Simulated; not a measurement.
# Ba2Cd: a trial structure relaxed, part 2 of 3

Where does Ba2Cd go from the start given, cubic Laves (C15) type (Fd-3m, No. 227)?

DFT PBE, scalar-relativistic, plane waves, PAW. Earlier steps stand in the parts before.

## Step 6: Stability test: the unmoved cell on a coarse mesh

input.yaml reads:

```yaml
crystal:
  lattice:
    - [0.0, 5.2350984634, 5.2350984634]
    - [5.2350984634, 0.0, 5.2350984634]
    - [5.2350984634, 5.2350984634, 0.0]
  atoms:
    - { symbol: Ba, position: [0.625, 0.625, 0.625] }
    - { symbol: Ba, position: [0.125, 0.625, 0.625] }
    - { symbol: Ba, position: [0.625, 0.625, 0.125] }
    - { symbol: Ba, position: [0.625, 0.125, 0.625] }
    - { symbol: Cd, position: [0.0, 1.0, 0.0] }
    - { symbol: Cd, position: [0.25, 0.25, 0.25] }
basis:
  ecutwfc: 420
kpoints:
  mp_grid: { grid: [4, 4, 4] }
hamiltonian:
  xc: pbe
scf:
  occupations: { method: gaussian, width: 0.1 }
output:
  forces: true
  stress: true
  eigenvalues: true
```

On the command line:

```sh
$ dft run input.yaml --threads 1 --pin off --max-ram 2560MiB --backend cpu --events-out ev --progress --plain --runs-dir out
```

The program printed, shortened:

```text
Warning: RAYON_NUM_THREADS=1 ignored (pool sized by the plan → 1); use --threads N
[...]
Pseudopotentials: kind: paw
Pseudopotential: Ba, paw, valence charge 10, recommended cutoff 420 eV (normal), Ba.paw
Pseudopotential: Cd, paw, valence charge 20, recommended cutoff 420 eV (normal), Cd.paw
Functional definition: PBE
[...]
Crystal: 6 atoms, lattice volume = 286.949 Å³
[...]
  atom   3  Ba     0.00000000     0.00000000    -0.00000000
  atom   4  Ba     0.00000000    -0.00000000    -0.00000000
  atom   5  Cd    -0.00000000    -0.00000000    -0.00000000
  atom   6  Cd     0.00000000    -0.00000000    -0.00000000
[...]
--- Stress (GPa, compression-positive) ---
        0.100655      -0.000000      -0.000000
       -0.000000       0.100655       0.000000
       -0.000000      -0.000000       0.100655
  P = ⅓ Tr σ = 0.1007 GPa (1.007 kbar)
--- Band table (eV; the first three rows and the last of 8) ---
[...]
```

Run time: 7.9 s. Hardware: 1 thread of Arm Neoverse V1, shared host; peak memory 0.51 GiB.

(Part 2 of 3 ends here.)
